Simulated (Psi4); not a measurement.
**ZnHOF (SMILES [OH][Zn][F]) at BP86/cc-pVTZ (density fitting with def2-universal-jkfit, sweep point 3)**

Aim: the vertical electron affinity of ZnHOF at BP86/cc-pVTZ (density fitting with def2-universal-jkfit, sweep point 3), from 2 runs. Input form: a Python script.

The calculation is run with Psi4 1.11.

4 further runs of the same task are left out: 4 that didn't finish.

**1. Starting point**

The species is ZnHOF (4 atoms), meant as a singlet with charge 0. SMILES: `[OH][Zn][F]`. The coordinates come from a PBE0-D4/def2-TZVP relaxation.

Bond lengths: O1–Zn2 1.759 Å, Zn2–F3 1.739 Å, O1–H4 0.959 Å. Angles: O1–Zn2–F3 176.0°, Zn2–O1–H4 115.0°.

**2. The energy at BP86/cc-pVTZ (density fitting with def2-universal-jkfit, sweep point 3)**

run.py

```python
import psi4

psi4.set_memory('1600 MB')
psi4.set_num_threads(1)
psi4.core.set_output_file('fhozn.out', False)

molecule = psi4.geometry("""
0 1
O     -2.15882312     0.54972133    -0.52156441
Zn     0.77252004    -0.55935893     0.58694893
F      3.55684251    -1.77199619     1.84116016
H     -2.06565963     1.66768330    -1.94509510
units bohr
symmetry c1
""")

psi4.set_options({
    'basis': 'cc-pVTZ',
    'puream': True,
    'scf_type': 'df',
    'dft_radial_points': 99,
    'dft_spherical_points': 590,
    'df_basis_scf': 'def2-universal-jkfit',
})

e_tot = psi4.energy('bp86')
print(f'bp86 energy: {e_tot:.10f} Eh')
```

Command:

```
$ python run.py
```

fhozn.out:

```text
[...]
  Running in c1 symmetry.
[...]
  Nuclear repulsion =  177.670501132523498
[...]
  Multiplicity = 1
[...]
  Nalpha       = 24
  Nbeta        = 24
[...]
    Number of basis functions: 142
[...]
   @DF-RKS iter   1: -1952.65089442041130   -4.70384e-02   3.24335e-02 DIIS/ADIIS
[...]
   @DF-RKS iter  11: -1955.48871490728129   -1.03505e-07   9.02432e-07 DIIS
[...]
    Orbital Energies [Eh]
    ---------------------
    Doubly Occupied:
       1A   -345.827080     2A    -41.689592     3A    -36.755284
       4A    -36.754674     5A    -36.751708     6A    -24.228692
       7A    -18.771201     8A     -4.658140     9A     -3.093434
      10A     -3.092034    11A     -3.086983    12A     -1.016565
      13A     -0.892626    14A     -0.497194    15A     -0.463813
      16A     -0.460023    17A     -0.454290    18A     -0.454278
      19A     -0.402019    20A     -0.347956    21A     -0.313268
      22A     -0.313129    23A     -0.294145    24A     -0.260548
[...]
  @DF-RKS Final Energy: -1955.48871490728129
   => Energetics <=
    Nuclear Repulsion Energy =            177.6705011325234977
    One-Electron Energy =               -3080.5432343757911440
    Two-Electron Energy =                1038.2375316980760545
    DFT Exchange-Correlation Energy =     -90.8535133620896573
    Empirical Dispersion Energy =           0.0000000000000000
    VV10 Nonlocal Energy =                  0.0000000000000000
    Total Energy =                      -1955.4887149072812917
[...]
 Multipole Moments:
 ------------------------------------------------------------------------------------
     Multipole            Electronic (a.u.)      Nuclear  (a.u.)        Total (a.u.)
 ------------------------------------------------------------------------------------
 L = 1.  Multiply by 2.5417464519 to convert [e a0] to [Debye]
 Dipole X            :          2.5250537           -2.7434180           -0.2183643
 Dipole Y            :         -1.1904914            1.6529198            0.4624284
 Dipole Z            :          1.2523210           -1.8153139           -0.5629929
 Magnitude           :                                                    0.7605814
[...]
```

The script printed:

```text
bp86 energy: -1955.4887149073 Eh
```

Run time: 15 s. Hardware: 1 thread of Intel Xeon 6975P-C (Granite Rapids), shared host; peak memory 1.5 GiB.

**3. The doublet anion at the same level**

fhozn.py

```python
import psi4

psi4.set_memory(1600000000)
psi4.set_num_threads(1)
psi4.set_output_file('psi4.out', False)

mol = psi4.geometry("""
-1 2
O     -2.15882312     0.54972133    -0.52156441
Zn     0.77252004    -0.55935893     0.58694893
F      3.55684251    -1.77199619     1.84116016
H     -2.06565963     1.66768330    -1.94509510
units au
symmetry c1
""")

psi4.set_options({
    'basis': 'cc-pVTZ',
    'reference': 'uks',
    'puream': True,
    'scf_type': 'df',
    'dft_radial_points': 99,
    'dft_spherical_points': 590,
    'df_basis_scf': 'def2-universal-jkfit',
    'maxiter': 100,
})

e_tot = psi4.energy('bp86')
print('E =', round(e_tot, 9))
```

Command:

```
$ python fhozn.py
```

psi4.out:

```text
[...]
  Running in c1 symmetry.
[...]
  Nuclear repulsion =  177.670501132523498
[...]
  Multiplicity = 2
[...]
  Nalpha       = 25
  Nbeta        = 24
[...]
    Number of basis functions: 142
[...]
   @DF-UKS iter   1: -1952.27264168719626    3.31214e-01   3.32622e-02 ADIIS/DIIS
[...]
   @DF-UKS iter  12: -1955.48532029953867   -1.48885e-07   6.16929e-07 DIIS
[...]
   @S^2 Observed:                7.506901928E-01
[...]
    Orbital Energies [Eh]
    ---------------------
    Alpha Occupied:
       1A   -345.585326     2A    -41.448327     3A    -36.513810
       4A    -36.513253     5A    -36.510253     6A    -24.016151
       7A    -18.553542     8A     -4.419042     9A     -2.854362
      10A     -2.853047    11A     -2.848279    12A     -0.809260
      13A     -0.680722    14A     -0.274568    15A     -0.231965
      16A     -0.225146    17A     -0.217194    18A     -0.217172
      19A     -0.186369    20A     -0.136766    21A     -0.108732
      22A     -0.107169    23A     -0.085898    24A     -0.051339
      25A      0.085111
    Alpha Virtual:
[...]
  @DF-UKS Final Energy: -1955.48532029953867
   => Energetics <=
    Nuclear Repulsion Energy =            177.6705011325234977
    One-Electron Energy =               -3091.4292894403347418
    Two-Electron Energy =                1049.3166921829433704
    DFT Exchange-Correlation Energy =     -91.0432241746707831
    Empirical Dispersion Energy =           0.0000000000000000
    VV10 Nonlocal Energy =                  0.0000000000000000
    Total Energy =                      -1955.4853202995386710
[...]
 Multipole Moments:
 ------------------------------------------------------------------------------------
     Multipole            Electronic (a.u.)      Nuclear  (a.u.)        Total (a.u.)
 ------------------------------------------------------------------------------------
 L = 1.  Multiply by 2.5417464519 to convert [e a0] to [Debye]
 Dipole X            :          2.6867610           -2.7434180           -0.0566570
 Dipole Y            :         -1.6924523            1.6529198           -0.0395325
 Dipole Z            :          1.8709705           -1.8153139            0.0556565
 Magnitude           :                                                    0.0887158
[...]
```

On the terminal:

```text
E = -1955.4853203
```

Run time: 19 s. Hardware: 1 thread of Intel Xeon 6975P-C (Granite Rapids), shared host; peak memory 1.5 GiB.

**4. Results**

Level: BP86/cc-pVTZ (density fitting with def2-universal-jkfit, sweep point 3).

| quantity | value |
| --- | --- |
| singlet ZnHOF: total energy | -1955.48871 Eh |
| singlet ZnHOF: dipole moment | 1.93 D |
| singlet ZnHOF: HOMO energy | -7.09 eV |
| singlet ZnHOF: LUMO energy | -2.34 eV |
| singlet ZnHOF: HOMO–LUMO gap | 4.75 eV |
| doublet anion: total energy | -1955.48532 Eh |
| doublet anion: HOMO energy (highest over α and β) | 2.32 eV |
| doublet anion: LUMO energy (lowest over α and β) | 2.77 eV |
| doublet anion: ⟨S²⟩ | 0.751 |
| vertical electron affinity (to the doublet anion) | -0.092 eV |

**Reading.** The anion lies 0.09 eV (2.1 kcal/mol) above the neutral: the electron isn't bound at this level, and such a value depends on the basis. Without diffuse functions anions come out too high. The HOMO (doublet anion) lies at positive energy, 2.32 eV, as semi-local functionals often give for anions; only total energies tell whether the electron is bound.
